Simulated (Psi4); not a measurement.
**PBE/def2-SVP run of GaHCl2O (SMILES [OH][Ga]([Cl])[Cl])**

Aim: the energy change on altering one bond length of GaHCl2O at PBE/def2-SVP, from 2 runs. 

The results are computed with Psi4 1.11.

18 further runs of the same task are left out: 16 that didn't finish, 2 set aside as unsound or not needed.

## 1. The system as given

The species is GaHCl2O (5 atoms), meant as a singlet with charge 0. As SMILES, `[OH][Ga]([Cl])[Cl]`. The coordinates come from a PBE0-D4/def2-TZVP relaxation.

Bond lengths: O1–Ga2 1.765 Å, Ga2–Cl3 2.109 Å, Ga2–Cl4 2.123 Å, O1–H5 0.961 Å. Angles: O1–Ga2–Cl3 118.8°, O1–Ga2–Cl4 120.6°, Cl3–Ga2–Cl4 120.6°, Ga2–O1–H5 112.9°.

## 2. Energy and gradient at PBE/def2-SVP

The input, calc.dat:

```
memory 2.2 GB

molecule geom {
  0 1
  O      0.254500     1.354600     0.245900
  Ga     0.118500    -0.394500     0.056800
  Cl     1.500000    -1.634900     1.057700
  Cl    -1.407900    -1.236300    -1.155800
  H     -0.415200     1.837400    -0.246000
  symmetry c1
  no_reorient
  no_com
}

set {
  basis def2-SVP
  puream true
  e_convergence 1e-09
  d_convergence 1e-08
  scf_type pk
  dft_radial_points 99
  dft_spherical_points 590
}

e, wfn = gradient("pbe", return_wfn=True)
oeprop(wfn, "MAYER_INDICES", "QUADRUPOLE", "MULLIKEN_CHARGES", title="PBE")
```

Run with:

```
psi4 -n 1 calc.dat calc.out
```

calc.out, cut to the lines that bear on the results:

```text
[...]
  Running in c1 symmetry.
[...]
  Nuclear repulsion =  438.684256215280755
[...]
  Multiplicity = 1
[...]
  Nalpha       = 37
  Nbeta        = 37
[...]
    Number of basis functions: 87
[...]
   @RKS iter   1: -2917.70609464502650   -9.66878e-01   3.12967e-02 ADIIS/DIIS
[...]
   @RKS iter  14: -2919.87545128014062   -1.31877e-11   9.97081e-09 DIIS
[...]
    Orbital Energies [Eh]
    ---------------------
    Doubly Occupied:
       1A   -370.951547     2A   -100.644930     3A   -100.644762
       4A    -45.369067     5A    -40.226863     6A    -40.223488
       7A    -40.222296     8A    -18.776857     9A     -9.180369
      10A     -9.180346    11A     -7.008881    12A     -7.008686
      13A     -7.001892    14A     -7.001804    15A     -7.001100
      16A     -7.000856    17A     -5.323549    18A     -3.656507
      19A     -3.649955    20A     -3.646818    21A     -0.910150
      22A     -0.803600    23A     -0.800323    24A     -0.787194
      25A     -0.784869    26A     -0.775479    27A     -0.737075
      28A     -0.725234    29A     -0.468541    30A     -0.400897
      31A     -0.350525    32A     -0.316739    33A     -0.315033
      34A     -0.290592    35A     -0.289090    36A     -0.283629
[...]
  @RKS Final Energy: -2919.87545128014062
   => Energetics <=
    Nuclear Repulsion Energy =            438.6842562152807545
    One-Electron Energy =               -4932.6896510789865715
    Two-Electron Energy =                1713.9611720811385567
    DFT Exchange-Correlation Energy =    -139.8312284975731075
    Empirical Dispersion Energy =           0.0000000000000000
    VV10 Nonlocal Energy =                  0.0000000000000000
    Total Energy =                      -2919.8754512801406236
[...]
  -Total Gradient:
     Atom            X                  Y                   Z
    ------   -----------------  -----------------  -----------------
       1       -0.011930672919    -0.003522730960    -0.009336120016
       2        0.001165214871     0.001180055290     0.000948190613
       3       -0.006375868551     0.005232354323    -0.004644037743
       4        0.006788367841     0.003905939528     0.005403899982
       5        0.010350284204    -0.006808195559     0.007625400195
[...]
 Multipole Moments:
 ------------------------------------------------------------------------------------
     Multipole            Electronic (a.u.)      Nuclear  (a.u.)        Total (a.u.)
 ------------------------------------------------------------------------------------
 L = 1.  Multiply by 2.5417464519 to convert [e a0] to [Debye]
 Dipole X            :        -13.3202906           12.9635212           -0.3567694
 Dipole Y            :         91.8271059          -91.3979269            0.4291790
 Dipole Z            :         -3.6824535            3.4285301           -0.2539234
 Magnitude           :                                                    0.6131526
 L = 2.  Multiply by 1.3450342976 to convert [e a0^2] to [Debye ang]
 Quadrupole XX       :       -296.0475276          260.9482909          -35.0992367
 Quadrupole XY       :         39.5657843          -41.2604171           -1.6946328
[...]
  Mulliken Charges: (a.u.)
   Center  Symbol    Alpha    Beta     Spin     Total
       1     O     4.17260  4.17260  0.00000 -0.34520
       2    GA    15.24554 15.24554  0.00000  0.50892
       3    CL     8.58411  8.58411  0.00000 -0.16822
       4    CL     8.59272  8.59272  0.00000 -0.18544
       5     H     0.40503  0.40503  0.00000  0.18995
   Total alpha = 37.00000, Total beta = 37.00000, Total charge = -0.00000
  Mayer Bond Indices:
[...]
```

Wall time 16 s (1 thread of Intel Xeon Platinum 8488C (Sapphire Rapids), shared host); peak memory 0.81 GiB.

## 3. The distorted shape at the same level

The input, cl2gaho.xyz:

```xyz
5
Cl2GaHO
O      0.589329     1.113215     0.491835
Ga     0.453329    -0.635885     0.302735
Cl     1.834829    -1.876285     1.303635
Cl    -1.073071    -1.477685    -0.909865
H     -0.415200     1.837400    -0.246000
```

The input, job.py:

```python
import psi4

psi4.set_memory(2200000000)
psi4.set_num_threads(1)
psi4.core.set_output_file('psi4.out', False)

with open('cl2gaho.xyz') as f:
    atoms = ''.join(f.readlines()[2:])
m = psi4.geometry('0 1\n' + atoms + 'symmetry c1')

options = {'basis': 'def2-SVP', 'reference': 'rks', 'puream': True, 'e_convergence': 1e-09, 'd_convergence': 1e-08, 'scf_type': 'pk', 'dft_radial_points': 99, 'dft_spherical_points': 590}
psi4.set_options(options)

result, w = psi4.gradient("pbe", molecule=m, return_wfn=True)
print('gradient / Eh bohr^-1')
print(result.np.round(6))
print(f'energy = {w.energy():.10f} Eh')
```

Run with:

```
python job.py
```

psi4.out, cut to the lines that bear on the results:

```text
[...]
  Running in c1 symmetry.
[...]
  Nuclear repulsion =  435.981341025170025
[...]
  Multiplicity = 1
[...]
  Nalpha       = 37
  Nbeta        = 37
[...]
    Number of basis functions: 87
[...]
   @RKS iter   1: -2917.58271240629665   -1.01460e+00   3.13280e-02 ADIIS/DIIS
[...]
   @RKS iter  15: -2919.79787972191707   -1.31877e-11   4.42740e-09 DIIS
[...]
  @RKS Final Energy: -2919.79787972191707
   => Energetics <=
    Nuclear Repulsion Energy =            435.9813410251700247
    One-Electron Energy =               -4927.6474176206902484
    Two-Electron Energy =                1711.5549365895469691
    DFT Exchange-Correlation Energy =    -139.6867397159436734
    Empirical Dispersion Energy =           0.0000000000000000
    VV10 Nonlocal Energy =                  0.0000000000000000
    Total Energy =                      -2919.7978797219170701
[...]
 Multipole Moments:
 ------------------------------------------------------------------------------------
     Multipole            Electronic (a.u.)      Nuclear  (a.u.)        Total (a.u.)
 ------------------------------------------------------------------------------------
 L = 1.  Multiply by 2.5417464519 to convert [e a0] to [Debye]
 Dipole X            :          0.4385424           -0.8605454           -0.4220030
 Dipole Y            :         -1.6777190            2.2140756            0.5363567
 Dipole Z            :          0.2558749           -0.5548603           -0.2989854
 Magnitude           :                                                    0.7450888
[...]
  -Total Gradient:
     Atom            X                  Y                   Z
    ------   -----------------  -----------------  -----------------
       1        0.066463037143    -0.071403086060     0.047695207312
       2        0.006385768276     0.001399120282     0.004973473397
       3       -0.007221915191     0.005483177469    -0.005282064247
       4        0.007348978978     0.004995114436     0.005887036606
       5       -0.072975859255     0.059533920262    -0.053273291514
[...]
```

The script printed:

```text
gradient / Eh bohr^-1
[[ 0.066463 -0.071403  0.047695]
 [ 0.006386  0.001399  0.004973]
 [-0.007222  0.005483 -0.005282]
 [ 0.007349  0.004995  0.005887]
 [-0.072976  0.059534 -0.053273]]
energy = -2919.7978797219 Eh
```

It took 17 s on 1 thread of Intel Xeon Platinum 8488C (Sapphire Rapids), shared host; peak memory 0.81 GiB.

## 4. Summary of results

At PBE/def2-SVP:

```
                                                         quantity           value
                                        first shape: total energy  -2919.87545 Eh
                                       first shape: dipole moment          1.56 D
                                         first shape: HOMO energy        -7.62 eV
                                         first shape: LUMO energy        -2.30 eV
                                       first shape: HOMO–LUMO gap         5.33 eV
                            first shape: largest force on an atom      0.800 eV/Å
                                    distorted shape: total energy  -2919.79788 Eh
                                   distorted shape: dipole moment          1.89 D
                                     distorted shape: HOMO energy        -7.36 eV
                                     distorted shape: LUMO energy        -3.52 eV
                                   distorted shape: HOMO–LUMO gap         3.83 eV
                        distorted shape: largest force on an atom      5.584 eV/Å
energy change with the O1–H5 bond stretched from 0.961 to 1.442 Å        2.111 eV
```

In words: With the O1–H5 bond stretched from 0.961 to 1.442 Å the energy rises by 2.11 eV (49 kcal/mol). The first shape isn't relaxed at this level, so the change isn't measured from a minimum. The largest force (first shape) is 0.80 eV/Å: the shape isn't a stationary point for this species at this level. Mulliken charges (first shape) run from -0.35 on O1 to +0.51 on Ga2.
